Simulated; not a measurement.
# SiB2H3Br: geometry optimisation

The task: find the minimum of SiB2H3Br nearest to the start.

Computed with an electronic-structure code. Level: RKS PBE-D4/def2-SVP.

## Step 1: The system as given

7 atoms, charge 0, spin multiplicity 1.

Atoms are counted from 1 here; the program's logs count them from 0.

Bond lengths: Br1–B2 1.853 Å, B2–B3 1.547 Å, B3–Si4 1.892 Å, B3–H5 1.207 Å, Si4–H6 1.504 Å, Si4–H7 1.510 Å. Angles: Br1–B2–B3 173.2°, B2–B3–Si4 91.4°, B2–B3–H5 143.6°, Si4–B3–H5 125.0°, B3–Si4–H6 124.7°, B3–Si4–H7 126.1°, H6–Si4–H7 109.1°.

Geometry (Å):

| atom | x (Å) | y (Å) | z (Å) |
| --- | --- | --- | --- |
| Br1 | -1.7638 | -2.0996 | 1.0750 |
| B2 | -0.1908 | -1.3115 | 0.4948 |
| B3 | 1.0228 | -0.5049 | -0.0240 |
| Si4 | -0.0664 | 1.0068 | -0.3546 |
| H5 | 2.2110 | -0.5607 | -0.2286 |
| H6 | -1.5468 | 1.0697 | -0.0966 |
| H7 | 0.3953 | 2.3321 | -0.9116 |

## Step 2: Relaxation

input.yaml

```yaml
crystal:
  periodic: [false, false, false]
  atoms:
    - { symbol: Br, position_ang: [-1.763763, -2.099641, 1.07501] }
    - { symbol: B, position_ang: [-0.190835, -1.31147, 0.494792] }
    - { symbol: B, position_ang: [1.022751, -0.504862, -0.024043] }
    - { symbol: Si, position_ang: [-0.066378, 1.006773, -0.354603] }
    - { symbol: H, position_ang: [2.210957, -0.56067, -0.228637] }
    - { symbol: H, position_ang: [-1.546816, 1.069698, -0.096614] }
    - { symbol: H, position_ang: [0.395285, 2.332071, -0.911604] }
basis:
  gaussian: { orbitals: def2-SVP }
hamiltonian:
  xc: pbe
  dispersion: d4
output:
  forces: true
relax:
  f_tol: 0.003
  max_steps: 120
```

Launch:

```
> dft run input.yaml --threads 1 --pin off --max-ram 2560MiB --backend cpu --events-out ev --progress --plain --runs-dir out
```

What it wrote, cut to the lines that bear on the results:

```text
Warning: RAYON_NUM_THREADS=1 ignored (pool sized by the plan → 1); use --threads N
[...]
Functional definition: PBE
[...]
1023 factors; their error is unknown
[...]
mean field -79294.90142129 eV, -2914.0338792178 hartree, gradient 2.1e-5 eV, S^2 0.000000; 0 other end points of the search recorded, 0 dependent functions left out
[...]
reference -79294.90145434 eV, -2914.0338804322 hartree; 31, 31 occupied and 62, 62 virtual orbitals, 1023 factors
relax step   1: F+E_penalty+E_count = -79295.08851822 eV  Δ(F+E_penalty+E_count) = +0.000e0 eV  max|allowed force component| = 1.134e-2 eV/Å  Δτ_max = 0.0000 Å  (29 SCF iters, accepted)
[...]
relax step   2: F+E_penalty+E_count = -79295.08852259 eV  Δ(F+E_penalty+E_count) = -4.365e-6 eV  max|allowed force component| = 3.064e-3 eV/Å  Δτ_max = 0.0005 Å  (20 SCF iters, accepted)
[...]
relax step   3: F+E_penalty+E_count = -79295.08852340 eV  Δ(F+E_penalty+E_count) = -8.142e-7 eV  max|allowed force component| = 5.354e-4 eV/Å  Δτ_max = 0.0006 Å  (20 SCF iters, accepted)
1023 factors; their error is unknown
[...]
mean field -79294.90138747 eV, -2914.0338779749 hartree, gradient 4.1e-5 eV, S^2 0.000000; 1 other end points of the search recorded, 0 dependent functions left out
[...]
reference -79294.90142051 eV, -2914.0338791893 hartree; 31, 31 occupied and 62, 62 virtual orbitals, 1023 factors
Total energy: -79295.08855644 eV, -2914.0407563079 hartree
Atom 0 at    -1.763373    -2.100404     1.074734 Å, force     0.000120    -0.000016    -0.000146 eV/Å
Atom 1 at    -0.190498    -1.311723     0.494706 Å, force    -0.000441    -0.000361     0.000181 eV/Å
Atom 2 at     1.022593    -0.504711    -0.023576 Å, force    -0.000081     0.000535     0.000206 eV/Å
Atom 3 at    -0.066538     1.007248    -0.354329 Å, force     0.000053    -0.000281     0.000070 eV/Å
Atom 4 at     2.210526    -0.561001    -0.228492 Å, force     0.000223    -0.000011    -0.000216 eV/Å
Atom 5 at    -1.547022     1.070648    -0.096346 Å, force     0.000176     0.000166     0.000023 eV/Å
Atom 6 at     0.395513     2.331842    -0.912396 Å, force    -0.000049    -0.000031    -0.000119 eV/Å
Dipole moment:    -0.331971     0.014134     0.058241 e Å
```

Run time: 5.2 s. Hardware: 1 thread of Intel Xeon 6975P-C (Granite Rapids), shared host; peak memory 0.14 GiB.

Relaxation path:

| step | energy from step 1 (eV) | largest force component (eV/Å) |
| --- | --- | --- |
| 1 | 0.0000 | 0.0113 |
| 2 | 0.0000 | 0.0031 |
| 3 | 0.0000 | 0.0005 |

Bonds that changed most:

```
  bond  before (Å)  after (Å)  change (Å)
 B2–B3       1.547      1.546      -0.000
B3–Si4       1.892      1.893      +0.000
 B3–H5       1.207      1.207      -0.000
Br1–B2       1.853      1.853      +0.000
Si4–H7       1.510      1.510      -0.000
Si4–H6       1.504      1.504      +0.000
```

## Step 3: Summary of results

```
             quantity      value
        energy gained  0.0000 eV
root mean square move    0.001 Å
        dipole moment     1.62 D
```

In words: Bond lengths: Br1–B2 1.853 Å, B2–B3 1.546 Å, B3–Si4 1.893 Å, B3–H5 1.207 Å, Si4–H6 1.504 Å, Si4–H7 1.510 Å. Angles: Br1–B2–B3 173.2°, B2–B3–Si4 91.4°, B2–B3–H5 143.6°, Si4–B3–H5 125.0°, B3–Si4–H6 124.8°, B3–Si4–H7 126.1°, H6–Si4–H7 109.1°. No frequencies were computed here.
